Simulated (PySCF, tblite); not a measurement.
# C7H13N3: geometry, infrared bands and NMR shifts

Aim: predict the infrared bands and NMR shifts of C7H13N3 (`Cc1nn(C)nc1C(C)C`).

Programs: tblite 0.8.0 and PySCF 2.14.0, with density-fitted response routines of our own. Each step states its level of theory. These are calculated values for one molecule in the gas phase, unless marked as measured. Atoms are numbered from 0 throughout.

## 1. Starting geometry

23 atoms, charge 0, multiplicity 1; geometry from: force field or distance geometry start.

Bonds of the start (Å): C0–C1 1.47, C1–N2 1.36, N2–N3 1.33, N3–C4 1.45, N3–N5 1.35, N5–C6 1.34, C6–C7 1.49, C7–C8 1.54, C7–C9 1.54, C6–C1 1.42, C0–H10 1.09, C0–H11 1.10, C0–H12 1.11, C4–H13 1.09, C4–H14 1.10, C4–H15 1.09, C7–H16 1.10, C8–H17 1.10, C8–H18 1.10, C8–H19 1.09, C9–H20 1.10, C9–H21 1.09, C9–H22 1.09.

## 2. Relaxing the molecule with GFN2-xTB

The job: settings as JSON, then the geometry in Å.

```
{"job": {"kind": "relax", "xc": "GFN2-xTB", "basis": "xTB"}, "charge": 0, "multiplicity": 1}
C      0.046200     2.654200     0.016100
C      0.620500     1.305400     0.046100
N      1.958400     1.114800     0.153800
N      2.039400    -0.216300     0.151700
C      3.319400    -0.883800     0.231200
N      0.895300    -0.932400     0.062400
C     -0.021800     0.043200    -0.000700
C     -1.478600    -0.262400    -0.102500
C     -1.805600    -1.023900    -1.396900
C     -1.999300    -1.041600     1.115400
H      0.805100     3.430700     0.076200
H     -0.521700     2.802500    -0.912600
H     -0.655900     2.800200     0.866200
H      4.022400    -0.253000     0.778700
H      3.672000    -1.024500    -0.796300
H      3.200000    -1.840500     0.745700
H     -2.032700     0.686400    -0.136300
H     -1.328200    -2.009100    -1.425300
H     -2.891200    -1.171500    -1.489500
H     -1.465600    -0.456800    -2.268900
H     -1.790800    -0.486200     2.041400
H     -3.078600    -1.191800     1.048500
H     -1.513500    -2.016600     1.205800
```

On the command line:

```
$ OMP_NUM_THREADS=1 python probes_run.py task.json out
```

One launch serves the whole session: the jobs run in the order shown.

Standard output:

```text
step      E/eV     max force
  0    -826.76382    2.990
  1    -826.93810    1.025
  2    -826.95605    0.248
  3    -826.96084    0.217
  4    -826.96663    0.232
  5    -826.97194    0.194
  6    -826.97445    0.120
  7    -826.97606    0.094
  8    -826.97731    0.094
  9    -826.97839    0.077
 10    -826.97925    0.075
 11    -826.97994    0.067
 12    -826.98047    0.058
 13    -826.98085    0.054
 14    -826.98113    0.036
 15    -826.98141    0.042
 16    -826.98167    0.042
 17    -826.98186    0.032
 18    -826.98201    0.031
 19    -826.98216    0.035
 20    -826.98234    0.031
 21    -826.98252    0.032
 22    -826.98266    0.026
 23    -826.98276    0.032
 24    -826.98287    0.032
 25    -826.98303    0.032
 26    -826.98322    0.035
 27    -826.98343    0.030
 28    -826.98363    0.030
 29    -826.98380    0.026
 30    -826.98396    0.029
 31    -826.98410    0.029
 32    -826.98422    0.026
 33    -826.98431    0.022
 34    -826.98437    0.015
 35    -826.98441    0.012
 36    -826.98445    0.013
 37    -826.98448    0.012
 38    -826.98451    0.009
```

The steps of the relaxation: (not every step is listed)

```csv
step,energy from step 0 (eV),largest force (eV/Å)
0,0.0000,2.9899
1,-0.1743,1.0249
2,-0.1922,0.2482
3,-0.1970,0.2170
4,-0.2028,0.2325
5,-0.2081,0.1941
6,-0.2106,0.1201
7,-0.2122,0.0942
8,-0.2135,0.0938
10,-0.2154,0.0750
12,-0.2166,0.0576
14,-0.2173,0.0365
16,-0.2178,0.0423
18,-0.2182,0.0306
20,-0.2185,0.0313
22,-0.2188,0.0259
24,-0.2191,0.0322
26,-0.2194,0.0348
28,-0.2198,0.0302
30,-0.2201,0.0294
32,-0.2204,0.0257
33,-0.2205,0.0225
34,-0.2206,0.0148
35,-0.2206,0.0123
36,-0.2206,0.0128
37,-0.2207,0.0124
38,-0.2207,0.0092
```

Distances of close pairs at the start and the end, largest changes first:

```csv
bond,before (Å),after (Å),change (Å)
N3–N5,1.353,1.312,-0.041
C1–N2,1.356,1.329,-0.026
C0–H12,1.112,1.090,-0.023
N2–N3,1.334,1.313,-0.020
C0–C1,1.466,1.485,+0.018
N3–C4,1.446,1.430,-0.015
C8–H18,1.099,1.088,-0.012
C9–H20,1.100,1.088,-0.011
```

The final coordinates are the input of the step that follows.

## 3. Harmonic vibrations with GFN2-xTB

The job: settings as JSON, then the geometry in Å.

```
{"job": {"kind": "ir", "xc": "GFN2-xTB", "basis": "xTB"}, "charge": 0, "multiplicity": 1}
C      0.024301     2.674818     0.018895
C      0.600396     1.306887     0.051719
N      1.905514     1.073600     0.147211
N      2.018611    -0.234694     0.153095
C      3.282379    -0.901464     0.220747
N      0.882300    -0.883907     0.065829
C     -0.052032     0.060064     0.000088
C     -1.510243    -0.241080    -0.106201
C     -1.785911    -1.019456    -1.393781
C     -1.968992    -1.035332     1.117914
H      0.826218     3.404786     0.080552
H     -0.531515     2.830747    -0.905156
H     -0.657360     2.820712     0.856381
H      3.978990    -0.271983     0.770464
H      3.676223    -1.082044    -0.782191
H      3.146002    -1.854979     0.727172
H     -2.051407     0.711072    -0.139645
H     -1.243122    -1.960926    -1.375891
H     -2.849129    -1.225745    -1.492947
H     -1.459730    -0.449019    -2.261343
H     -1.774282    -0.475367     2.030612
H     -3.034898    -1.243565     1.058308
H     -1.427068    -1.976138     1.168247
```

Standard output:

```text
mode    cm-1     km/mol
  1     -44.3      0.21
  2      -2.1      0.03
  3      90.9      0.10
  4     114.7      1.44
  5     144.1      0.92
  6     186.7      3.75
  7     205.6      0.05
  8     227.3      1.01
  9     238.3      0.93
 10     268.2      0.27
 11     305.7      3.20
 12     390.4      0.11
 13     422.2      0.02
 14     507.4      0.89
 15     629.6      2.19
 16     634.9      6.42
 17     648.8      1.61
 18     709.1      1.15
 19     824.7      0.42
 20     938.8      0.31
 21     945.8      2.33
 22     986.1      0.04
 23    1000.9     19.18
 24    1038.0      6.52
 25    1046.8     29.63
 26    1057.2     26.23
 27    1094.7     15.02
 28    1096.8      8.63
 29    1138.7      1.62
 30    1157.7     26.20
 31    1203.9     12.79
 32    1309.1      3.25
 33    1315.4     13.63
 34    1342.5      9.36
 35    1367.5     85.50
 36    1383.7      4.86
 37    1394.4      0.32
 38    1398.4      2.77
 39    1402.2     12.48
 40    1412.6      0.65
 41    1443.3     10.02
 42    1463.1      1.77
 43    1473.7      7.04
 44    1473.8      6.16
 45    1489.9      1.37
 46    1496.0      0.86
 47    1498.1      5.86
 48    1503.6      2.09
 49    1528.7      9.97
 50    1537.0     18.43
 51    2933.4     39.17
 52    2972.3     22.99
 53    3000.6     26.71
 54    3012.2     22.26
 55    3024.3     29.91
 56    3028.2     29.05
 57    3030.7     30.31
 58    3031.7      8.45
 59    3033.2     84.33
 60    3042.0      5.01
 61    3046.9      4.70
 62    3050.5     42.89
 63    3058.3     16.16
```

Which atoms move in the most intense modes:

```csv
cm⁻¹,km/mol,atoms
1047,29.6,"N2 39 %, H15 17 %, H13 12 %, C4 11 %"
1368,85.5,"N3 49 %, N2 17 %, N5 10 %"
2933,39.2,H16 93 %
3024,29.9,"H20 31 %, H19 28 %, H21 18 %, H18 14 %"
3028,29.1,"H19 47 %, H20 42 %"
3031,30.3,"H21 43 %, H18 19 %, H20 18 %, H19 14 %"
3033,84.3,"H18 58 %, H21 31 %"
3050,42.9,"H17 48 %, H22 45 %"
```

## 4. Shielding tensors: PBE0/pcSseg-1

Same as in step 3 but for these lines:

```diff
@@ -1,2 +1,2 @@
-{"job": {"kind": "ir", "xc": "GFN2-xTB", "basis": "xTB"}, "charge": 0, "multiplicity": 1}
+{"job": {"kind": "nmr", "xc": "PBE0", "basis": "pcSseg-1"}, "charge": 0, "multiplicity": 1}
 C      0.024301     2.674818     0.018895
```

With the program's defaults for keys left out, this is: GIAO PBE0/pcSseg-1 NMR shielding, non-relativistic, gas phase.

Standard output:

```text
coarse grid: 18848 points
cycle   1  E = -438.1061163359  dE =  1.616e+00  |g| = 5.892e-01  |ddm| = 4.359e+00
cycle   2  E = -438.0158145335  dE =  9.030e-02  |g| = 9.074e-01  |ddm| = 1.200e+00
cycle   3  E = -438.1832324438  dE = -1.674e-01  |g| = 1.536e-01  |ddm| = 7.376e-01
cycle   4  E = -438.1878500596  dE = -4.618e-03  |g| = 5.974e-02  |ddm| = 1.746e-01
cycle   5  E = -438.1886268607  dE = -7.768e-04  |g| = 1.490e-02  |ddm| = 5.542e-02
cycle   6  E = -438.1886709537  dE = -4.409e-05  |g| = 3.792e-03  |ddm| = 1.463e-02
cycle   7  E = -438.1886740460  dE = -3.092e-06  |g| = 1.052e-03  |ddm| = 3.900e-03
final grid: 181272 points
cycle   8  E = -438.2447346301  dE = -6.416e-05  |g| = 9.303e-03  |ddm| = 5.143e-02
cycle   9  E = -438.2447329346  dE =  1.695e-06  |g| = 9.774e-03  |ddm| = 1.758e-02
cycle  10  E = -438.2447564479  dE = -2.351e-05  |g| = 1.156e-03  |ddm| = 8.600e-03
cycle  11  E = -438.2447567135  dE = -2.656e-07  |g| = 4.390e-04  |ddm| = 1.315e-03
cycle  12  E = -438.2447567517  dE = -3.819e-08  |g| = 1.355e-04  |ddm| = 4.638e-04
cycle  13  E = -438.2447567560  dE = -4.346e-09  |g| = 2.429e-05  |ddm| = 1.701e-04
cycle  14  E = -438.2447567562  dE = -1.196e-10  |g| = 8.698e-06  |ddm| = 3.033e-05
converged SCF energy = -438.2447567562

GIAO shielding tensors (ppm)
atom      isotropic    diamagn.    paramagn.     s11        s22        s33       span
  0 C      174.783     248.294     -73.511    163.613    171.512    189.225     25.612
  1 C       42.485     258.059    -215.574    -28.158     35.377    120.234    148.392
  2 N      -94.275     331.672    -425.947   -295.116   -126.164    138.454    433.570
  3 N        7.275     339.286    -332.012   -125.341     59.152     88.014    213.354
  4 C      145.668     243.391     -97.724    120.876    128.975    187.151     66.275
  5 N      -92.549     330.221    -422.770   -310.064   -126.040    158.456    468.519
  6 C       29.563     259.025    -229.462    -32.391      2.719    118.361    150.752
  7 C      157.911     242.541     -84.630    150.911    160.993    161.828     10.917
  8 C      160.925     247.157     -86.232    146.494    152.421    183.859     37.366
  9 C      161.115     247.140     -86.025    146.756    152.678    183.912     37.156
 10 H       29.056      27.666       1.391     23.706     27.882     35.581     11.874
 11 H       29.416      29.931      -0.515     24.617     28.420     35.212     10.595
 12 H       29.415      29.932      -0.518     24.614     28.420     35.210     10.596
 13 H       27.557      28.760      -1.203     22.926     26.775     32.970     10.044
 14 H       27.693      28.473      -0.780     24.407     24.876     33.795      9.388
 15 H       27.570      29.431      -1.862     22.830     27.207     32.672      9.841
 16 H       28.911      33.609      -4.698     24.716     27.557     34.460      9.744
 17 H       30.135      31.260      -1.125     25.857     29.454     35.094      9.237
 18 H       30.514      29.880       0.634     26.406     27.587     37.549     11.143
 19 H       30.470      30.939      -0.469     26.225     28.676     36.509     10.285
 20 H       30.471      30.925      -0.454     26.221     28.674     36.518     10.297
 21 H       30.513      29.862       0.651     26.406     27.599     37.535     11.129
 22 H       30.123      31.257      -1.135     25.843     29.441     35.084      9.241
```

It took 70 s on 1 thread of Arm Neoverse V1, shared host; peak memory 1.1 GiB.

Shifts follow as δ = σ(reference) − σ, with reference shieldings (ppm) from runs at the same level and on the same kind of geometry: 1H TMS 31.72, 13C TMS 186.9, 15N NH3 267.7. The references are single molecules in the gas phase, so shifts against H2O, NH3 or PH3 are not on the usual liquid scales. Atoms listed in one row are averaged.

```csv
atoms,environment,σ (ppm),δ (ppm),δ scaled to CDCl3
C6,substituted aromatic carbon next to a ring nitrogen,29.6,157.4,151.7
C1,substituted aromatic carbon next to a ring nitrogen,42.5,144.4,139.1
C4,methyl carbon bonded to N,145.7,41.3,38.4
C7,sp3 CH on an aromatic ring,157.9,29.0,26.4
"C8, C9",methyl carbon,161.0,25.9,23.4
C0,methyl carbon on an aromatic ring,174.8,12.1,9.9
"H13, H14, H15",hydrogen on a methyl carbon bonded to N,27.61,4.11,3.98
H16,hydrogen on an sp3 CH on an aromatic ring,28.91,2.81,2.75
"H10, H11, H12",hydrogen on a methyl carbon on an aromatic ring,29.30,2.42,2.39
"H17, H18, H19, H20, H21, H22",hydrogen on a methyl carbon,30.37,1.35,1.37
N2,pyridine-type nitrogen of an azole,-94.3,362.0,–
N5,pyridine-type nitrogen of an azole,-92.5,360.3,–
N3,pyrrole-type ring nitrogen,7.3,260.5,–
```

The scaled column applies a straight-line fit of computed shieldings to shifts measured in CDCl3 (root-mean-square error 0.16 ppm for H, 1.9 ppm for C).

Charges from the same density, by scheme (e):

```csv
atoms,Mulliken,IAO,Hirshfeld,ESP fit
C0,-0.14,-0.44,-0.12,-0.51
C1,-0.06,0.05,0.02,0.45
N2,-0.25,-0.26,-0.15,-0.67
N3,-0.24,0.15,0.09,0.73
C4,0.00,-0.31,-0.06,-0.47
N5,-0.24,-0.26,-0.13,-0.58
C6,0.05,0.04,0.02,0.01
C7,-0.30,-0.10,-0.02,0.30
"C8, C9",-0.19,-0.41,-0.12,-0.51
```

Mayer bond orders: C0–C1 1.08, C1–N2 1.47, N2–N3 1.23, N3–C4 0.90, N3–N5 1.23, N5–C6 1.45, C6–C7 0.96, C7–C8 1.03, C7–C9 1.03, C6–C1 1.35.

Ring of atoms C1, N2, N3, N5, C6: NICS(0) -12.2, NICS(1) -12.8, NICS(1)zz -30.2 ppm.

Orbitals, density, ELF and potential are computed afterwards from the orbital file.

Frontier orbitals at PBE0/pcSseg-1, with the share of their density that lies nearest to each atom:

```csv
orbital,energy (eV),lies on
HOMO,-6.87,"N3 25 %; C1, C6 about 24 % each"
LUMO,0.23,"N2, N5 about 25 % each; N3 20 %; C6 10 %"
```

ELF in a plane through or near 10 of the atoms.

Values, 10 rows by 14 columns:
```
0.00 0.00 0.00 0.00 0.00 0.00 0.00 0.00 0.00 0.00 0.00 0.00 0.00 0.00
0.00 0.00 0.00 0.00 0.00 0.00 0.00 0.00 0.00 0.00 0.00 0.00 0.00 0.00
0.00 0.00 0.00 0.04 0.13 0.00 0.00 0.00 0.00 0.00 0.00 0.00 0.00 0.00
0.00 0.00 0.02 0.56 0.91 0.09 0.92 0.20 0.01 0.01 0.01 0.00 0.00 0.00
0.00 0.01 0.73 0.80 0.82 0.70 0.52 0.29 0.35 0.23 0.02 0.00 0.00 0.00
0.00 0.00 0.22 0.05 0.42 0.66 0.40 0.21 0.57 0.87 0.06 0.00 0.00 0.00
0.00 0.00 0.00 0.38 0.95 0.63 0.18 0.34 0.17 0.99 0.40 0.00 0.00 0.00
0.00 0.00 0.00 0.00 0.00 0.85 0.79 0.55 0.13 0.00 0.00 0.00 0.00 0.00
0.00 0.00 0.00 0.00 0.01 0.98 0.92 0.10 0.02 0.00 0.00 0.00 0.00 0.00
0.00 0.00 0.00 0.00 0.00 0.00 0.00 0.00 0.00 0.00 0.00 0.00 0.00 0.00
```
The map spans 13.2 Å across and 11.8 Å up, centred on the molecule. Atoms in the plane (x, y in Å): C0 (-0.3, -2.7), C1 (-0.7, -1.2), N2 (-2.0, -0.9), N3 (-2.0, 0.4), C4 (-3.2, 1.2), N5 (-0.8, 1.0), C6 (0.0, -0.1), C7 (1.5, 0.1), H10 (-1.1, -3.3), H16 (2.0, -0.9).

On the surface of density 0.002 e/bohr³ the electrostatic potential runs from -1.52 V near N2 to 0.89 V near H13.

## 5. Results

| quantity | value |
| --- | --- |
| strongest single infrared mode (GFN2-xTB) | 1368 cm⁻¹, 86 km/mol |
| zero-point energy (GFN2-xTB) | 122.6 kcal/mol |
| 13C shifts against TMS (PBE0/pcSseg-1) | 157.4, 144.4, 41.3, 29.0, 25.9, 12.1 ppm |
| 1H shifts against TMS (PBE0/pcSseg-1) | 4.11, 2.81, 2.42, 1.35 ppm |
| 15N shifts against NH3 (PBE0/pcSseg-1) | 362.0, 360.3, 260.5 ppm |
| surface potential, least and greatest | -1.52 V and 0.89 V |

Over 38 steps the energy fell by 0.221 eV; of the bonded pairs, N3–N5 changed most, 1.353 to 1.312 Å. The lowest mode is imaginary (44i cm⁻¹), so the xTB geometry is not a minimum. GFN2-xTB is a fitted tight-binding method: band positions and strengths are rough. Its intensities can rank the bands wrongly. The most deshielded hydrogen is H13, H14, H15 (mean) (hydrogen on a methyl carbon bonded to N), at 4.11 ppm: its carbon carries N, hence the downfield position. At PBE0/pcSseg-1: Shielding is most anisotropic at N5 (span 469 ppm, paramagnetic term -423 ppm). NICS(1)zz of -30 ppm above the planar ring from C1 marks a diatropic (aromatic) ring current.
